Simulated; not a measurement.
# Tl2Zn: one candidate structure

Where does Tl2Zn go from the start given, Cu2Sb type (P4/nmm, No. 129)?

Method: DFT PBE, scalar-relativistic, plane waves, PAW.

### Step 1. The system as given

It takes space group P4/nmm (No. 129, tetragonal). The conventional cell has a = 4.441 Å, b = 4.441 Å, c = 6.777 Å, α = 90.00°, β = 90.00°, γ = 90.00°. Around Zn (site symmetry 4mm) lie 9 Tl at 2.91 to 3.15 Å. Tl (site symmetry -4m2) is surrounded by 8 Tl at 2.88 to 3.14 Å and 4 Zn at 3.01 Å. Tl (site symmetry 4mm) has 4 Tl at 2.88 Å and 5 Zn at 2.91 to 3.15 Å as nearest neighbours.

Coordinates:

```
CELL_PARAMETERS angstrom
4.44141 0.00000 0.00000
0.00000 4.44141 0.00000
0.00000 0.00000 6.77671
ATOMIC_POSITIONS crystal
Zn 0.00000 0.50000 0.70000
Zn 0.50000 0.00000 0.30000
Tl 0.00000 0.00000 0.00000
Tl 0.50000 0.50000 0.00000
Tl 0.00000 0.50000 0.27000
Tl 0.50000 0.00000 0.73000
```

### Step 2. Quick check of gap, pressure and forces

input.yaml reads:

```yaml
crystal:
  lattice:
    - [4.4414100653, 0.0, 0.0]
    - [0.0, 4.4414100653, 0.0]
    - [0.0, 0.0, 6.7767105981]
  atoms:
    - { symbol: Zn, position: [0.0, 0.5, 0.7] }
    - { symbol: Zn, position: [0.5, 0.0, 0.3] }
    - { symbol: Tl, position: [0.0, 0.0, 0.0] }
    - { symbol: Tl, position: [0.5, 0.5, 0.0] }
    - { symbol: Tl, position: [0.0, 0.5, 0.27] }
    - { symbol: Tl, position: [0.5, 0.0, 0.73] }
basis:
  ecutwfc: 420
kpoints:
  mp_grid: { grid: [4, 4, 4] }
hamiltonian:
  xc: pbe
scf:
  occupations: { method: gaussian, width: 0.1 }
  lower_state_search: "off"
output:
  forces: true
  stress: true
  eigenvalues: true
```

On the command line:

```
dft run input.yaml --threads 1 --pin off --max-ram 2560MiB --backend cpu --events-out ev --progress --plain --runs-dir out
```

The program printed, shortened:

```text
[...]
SCF converged after 7 iterations
Free energy (F): -52411.276018 eV
[...]
E sigma→0 (E₀):  -52411.273810 eV
Entropy (-TS):   -0.004416 eV (-0.736 meV/atom)
Fermi energy:    12.124865 eV
[...]
--- Forces (eV/Å), atoms counted from 1 ---
  atom   1  Zn     0.00000000     0.00000000    -0.68711918
  atom   2  Zn     0.00000000     0.00000000     0.68711918
  atom   3  Tl     0.00000000     0.00000000     0.00000000
  atom   4  Tl     0.00000000     0.00000000     0.00000000
  atom   5  Tl     0.00000000     0.00000000     3.39744637
  atom   6  Tl     0.00000000     0.00000000    -3.39744637
[...]
--- Stress (GPa, compression-positive) ---
       17.949204       0.000000       0.000000
        0.000000      17.949204       0.000000
        0.000000       0.000000      16.191217
  P = ⅓ Tr σ = 17.3632 GPa (173.632 kbar)
--- Band table (eV; the first three rows and the last of 18) ---
[...]
```

Wall time 7.1 s (1 thread of Intel Xeon Platinum 8259CL at 2.50GHz (Skylake/Cascade Lake), shared host); peak memory 0.47 GiB.

The probe gives pressure 17.4 GPa, largest force 3.40 eV/Å, gap on this mesh none (metal). Stress or forces are large, so a loose relaxation on a coarse mesh comes first.

### Step 3. A loose first relaxation

Changes to input.yaml since step 2:

```diff
@@ -25 +25,6 @@
   eigenvalues: true
+relax:
+  adjacent_minimum: "off"
+  f_tol: 0.04
+  max_steps: 70
+  cell: { stress_tol: 0.4 }
```

On the command line:

```
dft run input.yaml --threads 1 --pin off --max-ram 2560MiB --backend cpu --events-out ev --progress --plain --runs-dir out
```

The program printed:

```text
Warning: RAYON_NUM_THREADS=1 ignored (pool sized by the plan → 1); use --threads N
Engine: dft, x86_64-unknown-linux-gnu
Pseudopotentials: kind: paw
Pseudopotential: Zn, paw, valence charge 12, recommended cutoff 420 eV (normal), Zn.paw
Pseudopotential: Tl, paw, valence charge 13, recommended cutoff 420 eV (normal), Tl.paw
Functional definition: PBE
  parameter kappa = 0.804
  parameter beta = 0.06672455060314922
  exchange = pbe_x(kappa = kappa, mu = beta*pi^2/3)
  correlation = pbe_c(beta = beta)
Crystal: 6 atoms, lattice volume = 133.678 Å³
Basis set: ecut = 420 eV, 2639 PW (Γ), exchange–correlation on 60×60×96 points (8 copies of the dense FFT grid, shifted against one another)
Bands: 46, of which v1, the nominal top of the filled ones, is band 38 counted from 1 (37 counted from 0)
Symmetry: 16 space group operations
Space group: P4/nmm (ITA 129), of the structure as read, at distance tolerance 5.1e-5 Å
k-points: 18 of 64
Non-local potential: Zn, projectors of the file, l = 0: 2, l = 1: 2, l = 2: 3, l = 3: 1
Non-local potential: Tl, projectors of the file, l = 0: 2, l = 1: 2, l = 2: 2, l = 3: 1
PAW form: soft (Blöchl's): semilocal exchange-correlation on the pseudo side does not see the compensation charge
PAW one-centre angular grid: Zn, 590 points (default); XC on 64 Gauss nodes
PAW one-centre angular grid: Tl, 590 points (default); XC on 64 Gauss nodes
Initial density: superposition of atomic densities (neutral atoms: chi_scale 0, normalization atom), corrected by the library's trained network
Initial wavefunctions: pseudopotential atomic-orbital guess
Functional: x = pbe(κ = 0.804, μ = 0.2195149727645171), c = pbe(β = 0.06672455060314922)
SCF iter   1: F=—  HF=-52411.277630 eV  |F-HF|=—  |Δ(HF+E_count)|=         —  Δρ=2.04e-3  dr2=1.27e-2  ethr=1.77e-3  ⟨swp⟩=7.2  Hψ=3631  notcnv=0  defer=4
preconditioner: auto → LDOS  [insulator: Δε(μ)=0.537 eV  Ē_g=12.446 eV  σ=0.100 eV  W_gap=0.92  n_scr=36 (ndim 8)  ℏωp=28.0 eV  f_vac=0.013  D(μ)=0.87/eV (n_scr^D=2)  ε∞_Penn≈6.1  β→1.0]
SCF iter   2: F=—  HF=-52411.277799 eV  |F-HF|=—  |Δ(HF+E_count)|=   1.69e-4  Δρ=1.14e-3  dr2=7.73e-3  ethr=1.67e-5  ⟨swp⟩=2.1  Hψ=1654  notcnv=0  defer=6
SCF iter   3: F=—  HF=-52411.276234 eV  |F-HF|=—  |Δ(HF+E_count)|=   1.57e-3  Δρ=5.51e-4  dr2=1.19e-3  ethr=1.02e-5  ⟨swp⟩=2.0  Hψ=1428  notcnv=0  defer=6
SCF iter   4: F=—  HF=-52411.275977 eV  |F-HF|=—  |Δ(HF+E_count)|=   2.56e-4  Δρ=1.13e-4  dr2=2.90e-5  ethr=1.57e-6  ⟨swp⟩=2.0  Hψ=1293  notcnv=0  defer=6
SCF iter   5: F=—  HF=-52411.276021 eV  |F-HF|=—  |Δ(HF+E_count)|=   4.39e-5  Δρ=9.51e-5  dr2=7.65e-6  ethr=3.81e-8  ⟨swp⟩=2.1  Hψ=1433  notcnv=0  defer=6
SCF iter   6: F=—  HF=-52411.276018 eV  |F-HF|=—  |Δ(HF+E_count)|=   3.19e-6  Δρ=1.32e-5  dr2=2.07e-7  ethr=1.01e-8  ⟨swp⟩=2.0  Hψ=1080  notcnv=0  defer=6
SCF iter   7: F=-52411.276018 eV  HF=-52411.276018 eV  |F-HF|=2.09e-8  |Δ(HF+E_count)|=   1.03e-7  Δρ=3.80e-6  dr2=1.44e-8  ethr=1.32e-10  ⟨swp⟩=8.5  Hψ=3270  notcnv=0
SCF 1 converged in 7 iterations: F = -52411.276018 eV  dr2 = 1.44e-8
relax step   1: F+E_penalty+E_count = -52411.27601827 eV  Δ(F+E_penalty+E_count) = +0.000e0 eV  max|allowed force component| = 3.397e0 eV/Å  Δτ_max = 0.0000 Å  P = +17.363 GPa  Ω = 133.678 Å³  (7 SCF iters, dr2 threshold 1.00e-7 eV, accepted)
Crystal: 6 atoms, lattice volume = 147.163 Å³
Basis set: ecut = 420 eV, 2855 PW (Γ), exchange–correlation on 60×60×96 points (8 copies of the dense FFT grid, shifted against one another)
Initial density: handed on by an earlier stage of this run
Initial wavefunctions: those handed on with the density
iter 1 solved again at ethr=5.84e-5 eV; its pass at ethr=3.10e-3 eV (dr2=4.44e-2 eV) is discarded
SCF iter   1: F=—  HF=-52413.124552 eV  |F-HF|=—  |Δ(HF+E_count)|=         —  Δρ=6.82e-3  dr2=4.40e-2  ethr=5.84e-5  ⟨swp⟩=1.2  Hψ=4908  notcnv=0
preconditioner: auto → Resta (q_TF=auto, 2.444 Å⁻¹)  ε∞=5.9  [insulator: Δε(μ)=0.387 eV  Ē_g=12.018 eV  σ=0.100 eV  W_gap=0.56  n_scr=36 (ndim 8)  ℏωp=26.7 eV  f_vac=0.008  D(μ)=0.50/eV (n_scr^D=0)  ε∞_Penn≈5.9]
SCF iter   2: F=—  HF=-52413.115103 eV  |F-HF|=—  |Δ(HF+E_count)|=   9.45e-3  Δρ=3.47e-3  dr2=1.05e-2  ethr=5.79e-5  ⟨swp⟩=2.4  Hψ=1538  notcnv=0
SCF iter   3: F=—  HF=-52413.114592 eV  |F-HF|=—  |Δ(HF+E_count)|=   5.11e-4  Δρ=1.51e-3  dr2=2.23e-3  ethr=1.38e-5  ⟨swp⟩=2.7  Hψ=1516  notcnv=0
SCF iter   4: F=—  HF=-52413.113718 eV  |F-HF|=—  |Δ(HF+E_count)|=   8.75e-4  Δρ=4.99e-4  dr2=1.91e-4  ethr=2.94e-6  ⟨swp⟩=2.0  Hψ=1126  notcnv=0
SCF iter   5: F=—  HF=-52413.113788 eV  |F-HF|=—  |Δ(HF+E_count)|=   7.01e-5  Δρ=1.11e-4  dr2=1.21e-5  ethr=2.52e-7  ⟨swp⟩=2.2  Hψ=1247  notcnv=0
SCF iter   6: F=-52413.113794 eV  HF=-52413.113794 eV  |F-HF|=2.14e-7  |Δ(HF+E_count)|=   6.19e-6  Δρ=1.57e-5  dr2=3.57e-7  ethr=7.89e-10  ⟨swp⟩=5.7  Hψ=4477  notcnv=0
SCF 2 converged in 6 iterations: F = -52413.113794 eV  dr2 = 3.57e-7
relax step   2: F+E_penalty+E_count = -52413.11379447 eV  Δ(F+E_penalty+E_count) = -1.838e0 eV  max|allowed force component| = 1.127e0 eV/Å  Δτ_max = 0.1991 Å  P = +6.536 GPa  Ω = 147.163 Å³  energy of the carried Pulay correction = -5.406e-3 eV  (6 SCF iters, dr2 threshold 6.00e-7 eV, accepted)
Crystal: 6 atoms, lattice volume = 156.562 Å³
Basis set: ecut = 420 eV, 3071 PW (Γ), exchange–correlation on 60×60×96 points (8 copies of the dense FFT grid, shifted against one another)
iter 1 solved again at ethr=3.25e-5 eV; its pass at ethr=3.10e-3 eV (dr2=2.47e-2 eV) is discarded
SCF iter   1: F=—  HF=-52413.598394 eV  |F-HF|=—  |Δ(HF+E_count)|=         —  Δρ=4.18e-3  dr2=2.49e-2  ethr=3.25e-5  ⟨swp⟩=1.4  Hψ=4891  notcnv=0
preconditioner: auto → Resta (q_TF=auto, 2.419 Å⁻¹)  ε∞=5.9  [insulator: Δε(μ)=0.262 eV  Ē_g=11.721 eV  σ=0.100 eV  W_gap=0.88  n_scr=36 (ndim 8)  ℏωp=25.9 eV  f_vac=0.007  D(μ)=0.83/eV (n_scr^D=2)  ε∞_Penn≈5.9]
SCF iter   2: F=—  HF=-52413.593863 eV  |F-HF|=—  |Δ(HF+E_count)|=   4.53e-3  Δρ=2.26e-3  dr2=6.60e-3  ethr=3.25e-5  ⟨swp⟩=2.2  Hψ=1162  notcnv=0
SCF iter   3: F=—  HF=-52413.593395 eV  |F-HF|=—  |Δ(HF+E_count)|=   4.67e-4  Δρ=1.04e-3  dr2=1.17e-3  ethr=8.68e-6  ⟨swp⟩=2.2  Hψ=1264  notcnv=0
SCF iter   4: F=—  HF=-52413.592870 eV  |F-HF|=—  |Δ(HF+E_count)|=   5.25e-4  Δρ=3.05e-4  dr2=8.07e-5  ethr=1.54e-6  ⟨swp⟩=2.2  Hψ=1187  notcnv=0
SCF iter   5: F=—  HF=-52413.592908 eV  |F-HF|=—  |Δ(HF+E_count)|=   3.83e-5  Δρ=6.15e-5  dr2=4.75e-6  ethr=1.06e-7  ⟨swp⟩=2.4  Hψ=1452  notcnv=0
SCF iter   6: F=-52413.592912 eV  HF=-52413.592912 eV  |F-HF|=5.87e-8  |Δ(HF+E_count)|=   3.86e-6  Δρ=1.13e-5  dr2=2.43e-7  ethr=7.89e-10  ⟨swp⟩=7.7  Hψ=4175  notcnv=0
SCF 3 converged in 6 iterations: F = -52413.592912 eV  dr2 = 2.43e-7
relax step   3: F+E_penalty+E_count = -52413.59291203 eV  Δ(F+E_penalty+E_count) = -4.791e-1 eV  max|allowed force component| = 3.864e-1 eV/Å  Δτ_max = 0.1290 Å  P = +2.651 GPa  Ω = 156.562 Å³  energy of the carried Pulay correction = -8.878e-3 eV  (6 SCF iters, dr2 threshold 6.00e-7 eV, accepted)
[... 12 lines left out ...]
relax step   4: F+E_penalty+E_count = -52413.77684342 eV  Δ(F+E_penalty+E_count) = -1.839e-1 eV  max|allowed force component| = 1.164e-1 eV/Å  Δτ_max = 0.1865 Å  P = -0.110 GPa  Ω = 167.949 Å³  energy of the carried Pulay correction = -1.280e-2 eV  (7 SCF iters, dr2 threshold 6.00e-7 eV, accepted)
[... 11 lines left out ...]
relax step   5: F+E_penalty+E_count = -52413.79204390 eV  Δ(F+E_penalty+E_count) = -1.520e-2 eV  max|allowed force component| = 5.101e-2 eV/Å  Δτ_max = 0.0556 Å  P = +0.119 GPa  Ω = 166.890 Å³  energy of the carried Pulay correction = -1.245e-2 eV  (6 SCF iters, dr2 threshold 6.00e-7 eV, accepted)
[... 12 lines left out ...]
relax step   6: F+E_penalty+E_count = -52413.79870513 eV  Δ(F+E_penalty+E_count) = -6.661e-3 eV  max|allowed force component| = 6.156e-2 eV/Å  Δτ_max = 0.0627 Å  P = +0.181 GPa  Ω = 167.109 Å³  energy of the carried Pulay correction = -1.252e-2 eV  (7 SCF iters, dr2 threshold 1.63e-7 eV, accepted)
[... 10 lines left out ...]
relax step   7: F+E_penalty+E_count = -52413.80018400 eV  Δ(F+E_penalty+E_count) = -1.479e-3 eV  max|allowed force component| = 6.085e-3 eV/Å  Δτ_max = 0.0224 Å  P = +0.040 GPa  Ω = 167.743 Å³  energy of the carried Pulay correction = -1.273e-2 eV  (5 SCF iters, dr2 threshold 2.37e-7 eV, accepted)
Basis set: ecut = 420 eV, 3261 PW (Γ), exchange–correlation on 72×72×100 points (8 copies of the dense FFT grid, shifted against one another)
Initial wavefunctions: pseudopotential atomic-orbital guess (no wavefunctions were taken with the density)
iter 1 solved again at ethr=2.14e-7 eV; its pass at ethr=3.10e-3 eV (dr2=1.63e-4 eV) is discarded
SCF iter   1: F=—  HF=-52413.792498 eV  |F-HF|=—  |Δ(HF+E_count)|=         —  Δρ=1.17e-3  dr2=7.22e-5  ethr=2.14e-7  ⟨swp⟩=3.0  Hψ=5657  notcnv=0
preconditioner: auto → Resta (q_TF=auto, 2.391 Å⁻¹)  ε∞=5.8  [insulator: Δε(μ)=0.160 eV  Ē_g=11.440 eV  σ=0.100 eV  W_gap=0.67  n_scr=36 (ndim 8)  ℏωp=25.0 eV  f_vac=0.007  D(μ)=1.07/eV (n_scr^D=2)  ε∞_Penn≈5.8]
SCF iter   2: F=—  HF=-52413.806653 eV  |F-HF|=—  |Δ(HF+E_count)|=   1.42e-2  Δρ=5.93e-4  dr2=1.55e-5  ethr=9.50e-8  ⟨swp⟩=2.0  Hψ=1196  notcnv=0
SCF iter   3: F=—  HF=-52413.811291 eV  |F-HF|=—  |Δ(HF+E_count)|=   4.64e-3  Δρ=1.17e-4  dr2=3.08e-6  ethr=2.04e-8  ⟨swp⟩=2.0  Hψ=1183  notcnv=0
SCF iter   4: F=—  HF=-52413.811424 eV  |F-HF|=—  |Δ(HF+E_count)|=   1.33e-4  Δρ=3.38e-5  dr2=3.70e-7  ethr=4.05e-9  ⟨swp⟩=2.0  Hψ=1144  notcnv=0
SCF iter   5: F=—  HF=-52413.811436 eV  |F-HF|=—  |Δ(HF+E_count)|=   1.23e-5  Δρ=6.59e-6  dr2=6.88e-8  ethr=4.87e-10  ⟨swp⟩=2.0  Hψ=1133  notcnv=0
SCF iter   6: F=—  HF=-52413.811436 eV  |F-HF|=—  |Δ(HF+E_count)|=   3.00e-7  Δρ=1.67e-6  dr2=1.32e-8  ethr=9.05e-11  ⟨swp⟩=2.1  Hψ=1008  notcnv=0
SCF iter   7: F=-52413.811436 eV  HF=-52413.811436 eV  |F-HF|=1.31e-10  |Δ(HF+E_count)|=   6.50e-9  Δρ=5.54e-7  dr2=1.25e-9  ethr=5.05e-12  ⟨swp⟩=4.1  Hψ=2668  notcnv=0
SCF 8 converged in 7 iterations: F = -52413.811436 eV  dr2 = 1.25e-9
relax step   8: F+E_penalty+E_count = -52413.81143641 eV  Δ(F+E_penalty+E_count) = -1.125e-2 eV  max|allowed force component| = 5.170e-3 eV/Å  Δτ_max = 0.0000 Å  P = +0.083 GPa  Ω = 167.743 Å³  stress off target by 1.19e-1 GPa  SCF on the basis re-selected at this cell (its energy is not comparable with the rows above)  (7 SCF iters)
basis re-selected at this cell: Δ(F+E_penalty+E_count) = -1.125e-2 eV, ΔP = +0.043 GPa vs the last step (what re-selecting the basis moved, of the pressure what is left beyond the Pulay correction that the steps carried, after the strain that the cell walked since its last selection, with what the two solves' SCF thresholds leave and, on support functions, any second-order correction that the steps lacked; it is no measure of the basis error at this ecutwfc). The dense FFT grid was sized anew with the basis: this SCF ran on 36×36×50 points, the steps before it on 30×30×48, so part of this shift can come from that change (see relax.cell in the input reference). This SCF's stress stands 1.19e-1 GPa from its target on what of the cell is left free (relax.cell.stress_tol is 4.00e-1 GPa) and its largest allowed force component is 5.17e-3 eV/Å (relax.f_tol is 4.00e-2 eV/Å): within both
SCF converged after 7 iterations
Free energy (F): -52413.811436 eV
Harris-Foulkes:  -52413.811436 eV  (|F-HF|=1.31e-10)
Internal energy: -52413.806034 eV  (E = F + TS)
E sigma→0 (E₀):  -52413.808735 eV
Entropy (-TS):   -0.005403 eV (-0.900 meV/atom)
Fermi energy:    8.552043 eV
--- Per-component energies (eV) ---
  E_band       = -9.664468
  E_kinetic    = 1593.603832
  E_local      = -7555.528113  (includes V_loc(G=0)·N_el)
  E_nonlocal   = 2491.856221
  E_hartree    = 3004.227716
  E_xc         = -1194.793090
  E_vxc        = -668.843237  (∫ρ·V_xc dr)
  E_paw        = -44308.947196  (= ΣΔE_a)
  E_vpaw       = -1879.209146  (= ΣTr[D̂ρ^β])
  E_aug_tail   = -0.000592  (compensation charges beyond the density's cutoff)
  E_ewald      = -6444.224811
  E_smearing   = -0.005403  (= −TS)
  E_closure    = 0.000000  (closes the sum)
  Σ components = -52413.811436   (vs F -52413.811436, Δ=0.00e0)
--- Forces (eV/Å), atoms counted from 1 ---
  atom   1  Zn     0.00000000     0.00000000    -0.00517029
  atom   2  Zn    -0.00000000     0.00000000     0.00517029
  atom   3  Tl    -0.00000000     0.00000000     0.00000000
  atom   4  Tl     0.00000000     0.00000000     0.00000000
  atom   5  Tl    -0.00000000     0.00000000     0.00421381
  atom   6  Tl     0.00000000     0.00000000    -0.00421381
  max |Σ_I F_I| component: 6.85e-17 eV/Å
--- Stress (GPa, compression-positive) ---
        0.118746       0.000000      -0.000000
        0.000000       0.118746      -0.000000
       -0.000000      -0.000000       0.011193
  P = ⅓ Tr σ = 0.0829 GPa (0.829 kbar)
--- Band table (eV; the first three rows and the last of 18) ---
  k-point 0: bands = ["-3.2767", "-3.2412", "-3.1131", "-3.1131", "-3.0918", "-2.9585", "-2.9368", "-2.9368", "-2.8575", "-2.8499", "-2.8157", "-2.8095", "-2.7760", "-2.6754", "-2.6754", "-2.6552", "-2.6552", "-2.6283", "-2.6018", "-2.4033", "-0.8645", "1.3704", "1.5418", "1.5759", "1.5759", "1.5831", "1.5954", "1.6209", "1.6209", "1.6359", "1.6454", "2.3887", "2.7337", "5.2850", "5.6479", "7.2367", "7.2367", "8.3899", "10.7160", "10.9511", "10.9511", "11.0641", "11.0641", "11.6880", "12.1698", "12.3512"]
  k-point 1: bands = ["-3.2754", "-3.2262", "-3.1222", "-3.1222", "-3.0956", "-2.9408", "-2.9158", "-2.9158", "-2.8664", "-2.8578", "-2.8391", "-2.8064", "-2.7694", "-2.6903", "-2.6903", "-2.6521", "-2.6521", "-2.6297", "-2.5948", "-2.4033", "-0.7423", "1.1528", "1.5423", "1.5505", "1.5756", "1.5756", "1.5947", "1.6143", "1.6143", "1.6259", "1.6364", "1.6450", "3.9150", "5.2858", "5.8717", "7.4308", "7.4308", "8.1494", "9.5748", "9.7024", "9.7024", "11.4932", "11.5057", "12.4697", "12.4697", "13.3611"]
  k-point 2: bands = ["-3.2740", "-3.2085", "-3.1301", "-3.1301", "-3.1024", "-2.9058", "-2.8941", "-2.8941", "-2.8794", "-2.8744", "-2.8648", "-2.8042", "-2.7638", "-2.7055", "-2.7055", "-2.6506", "-2.6506", "-2.6305", "-2.5888", "-2.4033", "-0.5677", "0.7004", "1.5077", "1.5428", "1.5757", "1.5757", "1.5776", "1.5940", "1.6074", "1.6074", "1.6369", "1.6445", "4.5290", "5.2866", "6.7479", "7.4826", "7.7214", "7.7214", "8.2494", "9.0327", "9.0327", "11.3628", "12.4297", "13.4098", "13.4098", "13.5301"]
  k-point 17: bands = ["-3.1332", "-3.1332", "-3.1079", "-3.1079", "-2.9526", "-2.9526", "-2.8969", "-2.8969", "-2.8567", "-2.8567", "-2.8401", "-2.8401", "-2.8082", "-2.8082", "-2.7699", "-2.7699", "-2.6512", "-2.6512", "-2.5590", "-2.5590", "1.3818", "1.3818", "1.4344", "1.4344", "1.5756", "1.5756", "1.5949", "1.5949", "1.6431", "1.6431", "2.8907", "2.8907", "2.9402", "2.9402", "4.4108", "4.4108", "6.2119", "6.2119", "9.9207", "9.9207", "10.9181", "10.9181", "11.0383", "11.0383", "12.0966", "12.0966"]
--- Relaxed structure (7 steps of the walk, 7 accepted, 1 SCFs on fresh bases) ---
  F+E_penalty+E_count = -52413.81143641 eV   max|allowed force component| = 5.170e-3 eV/Å   (the final SCF, on the basis selected at the relaxed cell)
  cell:  # Å, volume = 167.7434 Å³
    - [4.788956526793778, 1.2965108806947982e-33, 0.0]
    - [1.2965108806947982e-33, 4.788956526793778, 0.0]
    - [0.0, 0.0, 7.314144392596361]
  atoms:
    - { symbol: Zn, position: [2.665019504133621e-35, 0.5, 0.7436033317418415] }
    - { symbol: Zn, position: [0.5, -9.033964420791954e-37, 0.2563966682581589] }
    - { symbol: Tl, position: [2.8005289704455014e-35, -2.258491105197985e-37, 2.1331926097783284e-20] }
    - { symbol: Tl, position: [0.5, 0.5, 2.1331926097783284e-20] }
    - { symbol: Tl, position: [-5.465548474579125e-35, 0.5, 0.34972313102125574] }
    - { symbol: Tl, position: [0.5, -1.5809437736385973e-36, 0.6502768689787444] }
```

It took 88 s on 1 thread of Intel Xeon Platinum 8259CL at 2.50GHz (Skylake/Cascade Lake), shared host; peak memory 0.52 GiB.

The steps of the relaxation:

```csv
step,energy from step 1 (eV/cell),largest force component (eV/Å),pressure (GPa),volume (Å³)
1,0.0000,3.3974,17.36,133.68
2,-1.8378,1.1273,6.54,147.16
3,-2.3169,0.3864,2.65,156.56
4,-2.5008,0.1164,-0.11,167.95
5,-2.5160,0.0510,0.12,166.89
6,-2.5227,0.0616,0.18,167.11
7,-2.5242,0.0061,0.04,167.74
8,-2.5354,0.0052,0.08,167.74
```

Step 1 is the start. Step 8 repeats the geometry before it on a plane-wave basis chosen anew for that cell, so its energy need not be comparable with the rows above.

|  | before | after | change |
| --- | --- | --- | --- |
| a (Å) | 4.441 | 4.789 | +7.8 % |
| b (Å) | 4.441 | 4.789 | +7.8 % |
| c (Å) | 6.777 | 7.314 | +7.9 % |
| volume (Å³/atom) | 22.28 | 27.96 | +25.5 % |
| shortest distance (Å) | 2.877 | 2.881 | +0.1 % |
| space group (0.01 Å) | P4/nmm | P4/nmm | same |

The run keeps the 16 symmetry operations of the start, so it could not have lowered the symmetry.

(Continued in part 2 of 2.)
